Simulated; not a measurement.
# A K vacancy in perovskite KZnF3, 39 atoms, charge −1

How high is the barrier for this jump? The start is relaxed, a band joins it to the far end, and PBEsol and HSE06 are the levels used.

Method: density functional theory, PAW datasets, plane waves.

## (1) Starting point

39 atoms (7 K, 8 Zn, 24 F); a = 8.105 Å, b = 8.105 Å, c = 8.105 Å, α = 90.00°, β = 90.00°, γ = 90.00°. All atoms were shaken off their sites by about 0.02 Å along each axis; atoms next to an added one may be pushed further to make room. Defect site 1: (0.500, 0.500, 0.500).

The runs, in order: (2) PBEsol relaxation at the single k point (¼, ¼, ¼), on 1 × NVIDIA GB200 with 8 threads of Arm Neoverse-V2; (3) HSE06 single point at the single k point (¼, ¼, ¼), on 1 × NVIDIA GB200 with 8 threads of Arm Neoverse-V2; (4) PBEsol band at the single k point (¼, ¼, ¼), on 1 × NVIDIA GB200 with 8 threads of Arm Neoverse-V2; (5) HSE06 single point at the single k point (¼, ¼, ¼), on 1 × NVIDIA GB200 with 8 threads of Arm Neoverse-V2.

## (2) Relaxation of the positions (PBEsol)

in.yaml reads:

```yaml
crystal:
  lattice:
    - [8.104526, 0.000000, 0.000000]
    - [0.000000, 8.104526, 0.000000]
    - [0.000000, 0.000000, 8.104526]
  atoms:
    - { symbol: K, position: [0.000521, 0.998336, 0.002856] }
    - { symbol: K, position: [0.001670, 0.000869, 0.499649] }
    - { symbol: K, position: [0.999287, 0.498318, 0.998027] }
    - { symbol: K, position: [0.998764, 0.497600, 0.499297] }
    - { symbol: K, position: [0.501678, 0.998866, 0.001509] }
    - { symbol: K, position: [0.496603, 0.996927, 0.498735] }
    - { symbol: K, position: [0.500703, 0.501929, 0.003702] }
    - { symbol: Zn, position: [0.248936, 0.252977, 0.248193] }
    - { symbol: Zn, position: [0.251847, 0.251526, 0.746118] }
    - { symbol: Zn, position: [0.245918, 0.749826, 0.252371] }
    - { symbol: Zn, position: [0.248873, 0.750379, 0.749355] }
    - { symbol: Zn, position: [0.749820, 0.250201, 0.254590] }
    - { symbol: Zn, position: [0.754853, 0.249521, 0.749893] }
    - { symbol: Zn, position: [0.751302, 0.746649, 0.252200] }
    - { symbol: Zn, position: [0.749377, 0.751470, 0.748625] }
    - { symbol: F, position: [0.250651, 0.250188, 0.000098] }
    - { symbol: F, position: [0.251059, 0.245745, 0.500562] }
    - { symbol: F, position: [0.250873, 0.744617, 0.998553] }
    - { symbol: F, position: [0.253776, 0.751224, 0.496945] }
    - { symbol: F, position: [0.748347, 0.248583, 0.995420] }
    - { symbol: F, position: [0.749333, 0.247288, 0.499677] }
    - { symbol: F, position: [0.750679, 0.752381, 0.001037] }
    - { symbol: F, position: [0.750068, 0.743666, 0.503616] }
    - { symbol: F, position: [0.997994, 0.246137, 0.244664] }
    - { symbol: F, position: [0.000502, 0.253385, 0.749819] }
    - { symbol: F, position: [0.999175, 0.751775, 0.245185] }
    - { symbol: F, position: [0.993818, 0.750895, 0.750688] }
    - { symbol: F, position: [0.499262, 0.253125, 0.250337] }
    - { symbol: F, position: [0.498644, 0.252680, 0.750650] }
    - { symbol: F, position: [0.500579, 0.751116, 0.252015] }
    - { symbol: F, position: [0.500716, 0.746849, 0.745134] }
    - { symbol: F, position: [0.248029, 0.999146, 0.249564] }
    - { symbol: F, position: [0.252175, 0.001227, 0.746945] }
    - { symbol: F, position: [0.253064, 0.497555, 0.250392] }
    - { symbol: F, position: [0.248019, 0.500001, 0.749907] }
    - { symbol: F, position: [0.750467, 0.002484, 0.253387] }
    - { symbol: F, position: [0.746308, 0.002405, 0.748318] }
    - { symbol: F, position: [0.754684, 0.501135, 0.250519] }
    - { symbol: F, position: [0.752216, 0.498851, 0.747860] }
  symmetry: { detect: false }
kpoints:
  mp_grid: { grid: [1, 1, 1], shift: [0.25, 0.25, 0.25] }
hamiltonian:
  xc: pbesol
total_charge: -1
scf:
  occupations: { method: fermi_dirac, width: 0.01 }
relax:
  f_tol: 0.03
  max_steps: 80
  escape_saddle: false
  adjacent_minimum: "off"
output:
  forces: true
  eigenvalues: true
  populations: true
  charged_corrections: { epsilon: 8 }
```

The run is started by

```sh
$ dft run in.yaml --threads 8 --pin off --max-ram 118750MiB --runs-dir r --events-out ev --progress --plain --backend cuda --devices 0, --max-vram 170GiB
```

The log of this run was not kept. Its report gave:

| item | value |
| --- | --- |
| plane waves | 10395 |
| k points | 1 |
| bands | 203 |
| electrons | 328 |
| SCF iterations of the last step | 4 |
| free energy (eV) | -56096.3496 |
| E at zero smearing (eV) | -56096.3496 |
| Fermi energy (eV) | 5.649 |
| largest force (eV/Å) | 0.010 on atom 27 |
| monopole term (eV) | 0.315 |

Wall time 2.4 s (1 × NVIDIA GB200 with 8 threads of Arm Neoverse-V2, shared host); peak host memory 1.7 GiB.

Step by step:

| accepted step | energy change (eV) | largest force component (eV/Å) | SCF cycles |
| --- | --- | --- | --- |
| 1 | 0.000 | 0.879 | 7 |
| 2 | -0.373 | 0.519 | 6 |
| 3 | -0.480 | 0.010 | 7 |
| 4 | -0.480 | 0.010 | 4 |

Largest shifts, less the median shift:

| atom | shift (Å) | dx | dy | dz |
| --- | --- | --- | --- | --- |
| F23 | 0.134 | 0.068 | 0.111 | -0.033 |
| F31 | 0.133 | -0.009 | 0.087 | 0.100 |
| F34 | 0.123 | -0.100 | 0.020 | -0.069 |
| F19 | 0.120 | -0.103 | 0.058 | 0.021 |
| F28 | 0.115 | 0.002 | -0.090 | -0.072 |
| F30 | 0.104 | -0.009 | 0.057 | -0.086 |
| F29 | 0.103 | 0.006 | -0.084 | 0.059 |
| F39 | 0.101 | 0.052 | 0.010 | 0.086 |

Neighbours of the vacant site, before and after:

```csv
atom,before (Å),after (Å),own shift (Å)
F31,2.819,2.951,0.132
F23,2.830,2.957,0.134
F29,2.854,2.957,0.106
F30,2.860,2.959,0.101
F35,2.876,2.960,0.084
F21,2.877,2.960,0.087
F19,2.851,2.961,0.116
F28,2.846,2.961,0.117
```

Spacing of the frontier levels at the single k point (¼, ¼, ¼): 4.90 eV (3.196 to 8.096 eV). This point lies off Γ, so the spacing can exceed the gap by much.

## (3) HSE06 on the final geometry

in.yaml reads:

```yaml
crystal:
  lattice:
    - [8.104526, 0.000000, 0.000000]
    - [0.000000, 8.104526, 0.000000]
    - [0.000000, 0.000000, 8.104526]
  atoms:
    - { symbol: K, position: [0.999815, 0.999919, 0.999726] }
    - { symbol: K, position: [0.999848, 0.999583, 0.499742] }
    - { symbol: K, position: [0.000225, 0.499513, 0.999582] }
    - { symbol: K, position: [0.000039, 0.499894, 0.499751] }
    - { symbol: K, position: [0.500348, 0.000043, 0.999620] }
    - { symbol: K, position: [0.500144, 0.999442, 0.499713] }
    - { symbol: K, position: [0.499724, 0.499558, 0.999481] }
    - { symbol: Zn, position: [0.252429, 0.252111, 0.252164] }
    - { symbol: Zn, position: [0.252449, 0.252145, 0.747180] }
    - { symbol: Zn, position: [0.252356, 0.747316, 0.252089] }
    - { symbol: Zn, position: [0.252497, 0.747263, 0.747168] }
    - { symbol: Zn, position: [0.747589, 0.252164, 0.252239] }
    - { symbol: Zn, position: [0.747601, 0.252240, 0.747263] }
    - { symbol: Zn, position: [0.747557, 0.747187, 0.252116] }
    - { symbol: Zn, position: [0.747665, 0.747231, 0.747214] }
    - { symbol: F, position: [0.248934, 0.248972, 0.999730] }
    - { symbol: F, position: [0.241369, 0.240723, 0.499647] }
    - { symbol: F, position: [0.249144, 0.750403, 0.999627] }
    - { symbol: F, position: [0.241517, 0.758153, 0.499608] }
    - { symbol: F, position: [0.751119, 0.247776, 0.999590] }
    - { symbol: F, position: [0.758680, 0.242130, 0.499786] }
    - { symbol: F, position: [0.750950, 0.751784, 0.999690] }
    - { symbol: F, position: [0.758894, 0.757089, 0.499581] }
    - { symbol: F, position: [0.999998, 0.247874, 0.248036] }
    - { symbol: F, position: [0.000112, 0.247826, 0.751125] }
    - { symbol: F, position: [0.000013, 0.751496, 0.247752] }
    - { symbol: F, position: [0.999889, 0.751574, 0.751337] }
    - { symbol: F, position: [0.499990, 0.241768, 0.241485] }
    - { symbol: F, position: [0.499897, 0.241983, 0.758044] }
    - { symbol: F, position: [0.499993, 0.757876, 0.241492] }
    - { symbol: F, position: [0.500129, 0.757284, 0.757575] }
    - { symbol: F, position: [0.248731, 0.999644, 0.247911] }
    - { symbol: F, position: [0.249356, 0.999561, 0.751220] }
    - { symbol: F, position: [0.241220, 0.499718, 0.241977] }
    - { symbol: F, position: [0.240915, 0.499654, 0.757460] }
    - { symbol: F, position: [0.750949, 0.999757, 0.249270] }
    - { symbol: F, position: [0.750342, 0.999783, 0.750006] }
    - { symbol: F, position: [0.759111, 0.499641, 0.240793] }
    - { symbol: F, position: [0.759055, 0.499770, 0.758622] }
  symmetry: { detect: false }
kpoints:
  mp_grid: { grid: [1, 1, 1], shift: [0.25, 0.25, 0.25] }
hamiltonian:
  xc: hse06
total_charge: -1
scf:
  occupations: { method: fermi_dirac, width: 0.01 }
output:
  forces: true
  eigenvalues: true
  populations: true
  charged_corrections: { epsilon: 8 }
  eigenstates: { kpoints: [[0.25, 0.25, 0.25]], e_range: [-6.0, 6.0], localisation: true }
```

The run is started by

```sh
$ dft run in.yaml --threads 8 --pin off --max-ram 118750MiB --runs-dir r --events-out ev --progress --plain --backend cuda --devices 0, --max-vram 170GiB
```

Only the run's report was kept, not its log:

```
                   item             value
            plane waves             10395
               k points                 1
                  bands               203
              electrons               328
         SCF iterations                16
   outer exchange loops                 2
       free energy (eV)       -56747.6034
E at zero smearing (eV)       -56747.6034
      Fermi energy (eV)             5.293
   largest force (eV/Å)  0.028 on atom 38
     monopole term (eV)             0.315
```

It took 6.4 s on 1 × NVIDIA GB200 with 8 threads of Arm Neoverse-V2, shared host; peak host memory 2.4 GiB.

Spacing of the frontier levels at the single k point (¼, ¼, ¼): 7.51 eV (1.533 to 9.046 eV). This point lies off Γ, so the spacing can exceed the gap by much.

Frontier states and how far they spread:

| level (eV) | spin | filling | atoms sharing it | main element | its share | largest atom |
| --- | --- | --- | --- | --- | --- | --- |
| -0.04 | both | 2.00 | 25.7 | F | 0.64 | – |
| -0.04 | both | 2.00 | 25.2 | F | 0.64 | – |
| -0.02 | both | 2.00 | 18.5 | F | 0.65 | – |
| 0.00 | both | 2.00 | 20.5 | F | 0.65 | – |
| 0.00 | both | 2.00 | 20.2 | F | 0.65 | – |
| 7.51 | both | 0.00 | 32.4 | F | 0.55 | – |

The largest force by HSE06 is only 0.03 eV/Å (on F38), so the positions lie close to this level's own in this cell.

## (4) The band

Changes to in.yaml since step 3:

```diff
@@ -49,3 +49,3 @@
 hamiltonian:
-  xc: hse06
+  xc: pbesol
 total_charge: -1
@@ -53,7 +53,46 @@
   occupations: { method: fermi_dirac, width: 0.01 }
-output:
-  forces: true
-  eigenvalues: true
-  populations: true
-  charged_corrections: { epsilon: 8 }
-  eigenstates: { kpoints: [[0.25, 0.25, 0.25]], e_range: [-6.0, 6.0], localisation: true }
+neb:
+  images: 5
+  f_tol: 0.06
+  max_iterations: 90
+  relax_end_points: true
+  final_atoms:
+    - { symbol: K, position: [0.999815, 0.999919, 0.999726] }
+    - { symbol: K, position: [0.999848, 0.999583, 0.499742] }
+    - { symbol: K, position: [0.000225, 0.499513, 0.999582] }
+    - { symbol: K, position: [0.000039, 0.499894, 0.499751] }
+    - { symbol: K, position: [0.500348, 0.000043, 0.999620] }
+    - { symbol: K, position: [0.500000, 0.500000, 0.500000] }
+    - { symbol: K, position: [0.499724, 0.499558, 0.999481] }
+    - { symbol: Zn, position: [0.252429, 0.252111, 0.252164] }
+    - { symbol: Zn, position: [0.252449, 0.252145, 0.747180] }
+    - { symbol: Zn, position: [0.252356, 0.747316, 0.252089] }
+    - { symbol: Zn, position: [0.252497, 0.747263, 0.747168] }
+    - { symbol: Zn, position: [0.747589, 0.252164, 0.252239] }
+    - { symbol: Zn, position: [0.747601, 0.252240, 0.747263] }
+    - { symbol: Zn, position: [0.747557, 0.747187, 0.252116] }
+    - { symbol: Zn, position: [0.747665, 0.747231, 0.747214] }
+    - { symbol: F, position: [0.248934, 0.248972, 0.999730] }
+    - { symbol: F, position: [0.241369, 0.240723, 0.499647] }
+    - { symbol: F, position: [0.249144, 0.750403, 0.999627] }
+    - { symbol: F, position: [0.241517, 0.758153, 0.499608] }
+    - { symbol: F, position: [0.751119, 0.247776, 0.999590] }
+    - { symbol: F, position: [0.758680, 0.242130, 0.499786] }
+    - { symbol: F, position: [0.750950, 0.751784, 0.999690] }
+    - { symbol: F, position: [0.758894, 0.757089, 0.499581] }
+    - { symbol: F, position: [0.999998, 0.247874, 0.248036] }
+    - { symbol: F, position: [0.000112, 0.247826, 0.751125] }
+    - { symbol: F, position: [0.000013, 0.751496, 0.247752] }
+    - { symbol: F, position: [0.999889, 0.751574, 0.751337] }
+    - { symbol: F, position: [0.499990, 0.241768, 0.241485] }
+    - { symbol: F, position: [0.499897, 0.241983, 0.758044] }
+    - { symbol: F, position: [0.499993, 0.757876, 0.241492] }
+    - { symbol: F, position: [0.500129, 0.757284, 0.757575] }
+    - { symbol: F, position: [0.248731, 0.999644, 0.247911] }
+    - { symbol: F, position: [0.249356, 0.999561, 0.751220] }
+    - { symbol: F, position: [0.241220, 0.499718, 0.241977] }
+    - { symbol: F, position: [0.240915, 0.499654, 0.757460] }
+    - { symbol: F, position: [0.750949, 0.999757, 0.249270] }
+    - { symbol: F, position: [0.750342, 0.999783, 0.750006] }
+    - { symbol: F, position: [0.759111, 0.499641, 0.240793] }
+    - { symbol: F, position: [0.759055, 0.499770, 0.758622] }
```

The run is started by

```sh
$ dft run in.yaml --threads 8 --pin off --max-ram 118750MiB --runs-dir r --events-out ev --progress --plain --backend cuda --devices 0, --max-vram 170GiB
```

The log of this run was not kept. Its report gave:

| item | value |
| --- | --- |
| plane waves | 10395 |
| k points | 1 |
| bands | 203 |
| electrons | 328 |
| SCF iterations of the last step | 7 |
| free energy (eV) | -56094.6593 |
| E at zero smearing (eV) | -56094.6593 |
| Fermi energy (eV) | 5.627 |
| largest force (eV/Å) | 0.018 on atom 3 |

Run time: 13 s. Hardware: 1 × NVIDIA GB200 with 8 threads of Arm Neoverse-V2, shared host; peak host memory 2 GiB.

The converged band, image by image:

```
image  path (Å)  energy (eV)  K6: x      y  z (Å)
    0      0.00        0.000  4.053  8.100  4.050
    1      0.72        0.317  4.053  7.449  4.049
    2      1.44        1.149  4.053  6.781  4.050
    3      2.16        1.690  4.052  6.076  4.050
    4      2.88        1.148  4.052  5.370  4.050
    5      3.60        0.316  4.052  4.701  4.050
    6      4.32        0.000  4.052  4.050  4.049
```

At the highest image the nearest atoms to K6 are F31 at 2.36 Å, F30 at 2.36 Å, F23 at 2.36 Å, F19 at 2.36 Å, Zn11 at 2.94 Å.

The barrier read from these images is 1.69 eV, at the single k point (¼, ¼, ¼) in a cell of 39 atoms.

## (5) Single point with HSE06

in.yaml reads:

```yaml
crystal:
  lattice:
    - [8.104526, 0.000000, 0.000000]
    - [0.000000, 8.104526, 0.000000]
    - [0.000000, 0.000000, 8.104526]
  atoms:
    - { symbol: K, position: [0.000058, 0.008386, 0.999682] }
    - { symbol: K, position: [0.999835, 0.006863, 0.499681] }
    - { symbol: K, position: [0.999970, 0.491014, 0.999631] }
    - { symbol: K, position: [0.000189, 0.492515, 0.499634] }
    - { symbol: K, position: [0.500089, 0.006774, 0.999617] }
    - { symbol: K, position: [0.500008, 0.749678, 0.499675] }
    - { symbol: K, position: [0.499947, 0.492603, 0.999707] }
    - { symbol: Zn, position: [0.255663, 0.249655, 0.255293] }
    - { symbol: Zn, position: [0.255709, 0.249698, 0.743960] }
    - { symbol: Zn, position: [0.243250, 0.749656, 0.242916] }
    - { symbol: Zn, position: [0.243285, 0.749702, 0.756366] }
    - { symbol: Zn, position: [0.744318, 0.249699, 0.255353] }
    - { symbol: Zn, position: [0.744366, 0.249731, 0.744021] }
    - { symbol: Zn, position: [0.756731, 0.749699, 0.242964] }
    - { symbol: Zn, position: [0.756774, 0.749735, 0.756414] }
    - { symbol: F, position: [0.245988, 0.250121, 0.999635] }
    - { symbol: F, position: [0.232620, 0.249126, 0.499609] }
    - { symbol: F, position: [0.236236, 0.748840, 0.999627] }
    - { symbol: F, position: [0.208455, 0.750064, 0.499612] }
    - { symbol: F, position: [0.754039, 0.249434, 0.999659] }
    - { symbol: F, position: [0.767405, 0.250087, 0.499704] }
    - { symbol: F, position: [0.763801, 0.750190, 0.999696] }
    - { symbol: F, position: [0.791561, 0.749462, 0.499681] }
    - { symbol: F, position: [0.999979, 0.249646, 0.245464] }
    - { symbol: F, position: [0.000057, 0.249518, 0.753842] }
    - { symbol: F, position: [0.999982, 0.749733, 0.235491] }
    - { symbol: F, position: [0.000038, 0.750088, 0.763809] }
    - { symbol: F, position: [0.499983, 0.249676, 0.232454] }
    - { symbol: F, position: [0.500036, 0.249959, 0.766829] }
    - { symbol: F, position: [0.499980, 0.749618, 0.208235] }
    - { symbol: F, position: [0.500061, 0.749592, 0.791094] }
    - { symbol: F, position: [0.248412, 0.996856, 0.247509] }
    - { symbol: F, position: [0.248642, 0.996912, 0.751747] }
    - { symbol: F, position: [0.248379, 0.502461, 0.248625] }
    - { symbol: F, position: [0.248233, 0.502479, 0.750639] }
    - { symbol: F, position: [0.751526, 0.996934, 0.248455] }
    - { symbol: F, position: [0.751379, 0.996925, 0.750880] }
    - { symbol: F, position: [0.751653, 0.502464, 0.247757] }
    - { symbol: F, position: [0.751885, 0.502533, 0.751588] }
  symmetry: { detect: false }
kpoints:
  mp_grid: { grid: [1, 1, 1], shift: [0.25, 0.25, 0.25] }
hamiltonian:
  xc: hse06
total_charge: -1
scf:
  occupations: { method: fermi_dirac, width: 0.01 }
output:
  forces: true
  eigenvalues: true
  populations: true
  charged_corrections: { epsilon: 8 }
  eigenstates: { kpoints: [[0.25, 0.25, 0.25]], e_range: [-6.0, 6.0], localisation: true }
```

The run is started by

```sh
$ dft run in.yaml --threads 8 --pin off --max-ram 118750MiB --runs-dir r --events-out ev --progress --plain --backend cuda --devices 0, --max-vram 170GiB
```

Only the run's report was kept, not its log:

```
                   item             value
            plane waves             10395
               k points                 1
                  bands               203
              electrons               328
         SCF iterations                17
   outer exchange loops                 2
       free energy (eV)       -56745.6929
E at zero smearing (eV)       -56745.6929
      Fermi energy (eV)             5.267
   largest force (eV/Å)  0.072 on atom 14
     monopole term (eV)             0.315
```

Run time: 6.4 s. Hardware: 1 × NVIDIA GB200 with 8 threads of Arm Neoverse-V2, shared host; peak host memory 2.4 GiB.

Top filled level 1.600 eV, lowest empty level 8.934 eV: 7.33 eV apart at the single k point (¼, ¼, ¼). This point lies off Γ, so the spacing can exceed the gap by much.

The states next to the gap (eigenstates.tsv), from the top filled level:

```csv
level (eV),spin,filling,atoms sharing it,main element,its share,largest atom
-0.26,both,2.00,12.2,F,0.66,F18 (0.10)
-0.15,both,2.00,25.0,F,0.65,–
-0.12,both,2.00,20.4,F,0.66,–
-0.09,both,2.00,20.8,F,0.66,–
0.00,both,2.00,12.4,F,0.66,–
7.33,both,0.00,31.8,F,0.54,–
```

## (6) Summary of results

| level | time | top filled to lowest empty (eV) |
| --- | --- | --- |
| PBEsol, relaxation | 2.4 s (GPU) | 4.90 |
| HSE06 | 6.4 s (GPU) | 7.51 |
| HSE06, at the band's top | 6.4 s (GPU) | 7.33 |

```
                   quantity                             value
                 relaxation  4 recorded steps, 0.48 eV gained
              largest shift     0.13 Å (F23 and others alike)
barrier forwards, backwards                     1.69, 1.69 eV
                       jump                       K by 4.05 Å
            band iterations                                 5
    top less start by HSE06                           1.91 eV
```

**Reading.** Relaxation gains 0.48 eV, with shifts up to 0.13 Å (F23 and others alike). Part of this undoes the random shake of the start. The PBEsol barrier is 1.69 eV forwards and 1.69 eV back, about 65 times kT at 300 K, without charge corrections. The cell's size and k points aren't converged for it. The top is a first-order saddle. On the same two geometries HSE06 gives 1.91 eV. At the same k points, PBEsol gives a spacing 2.61 eV smaller than the 7.51 eV of HSE06. In a defect cell this spacing can involve defect levels, so it need not be the gap.
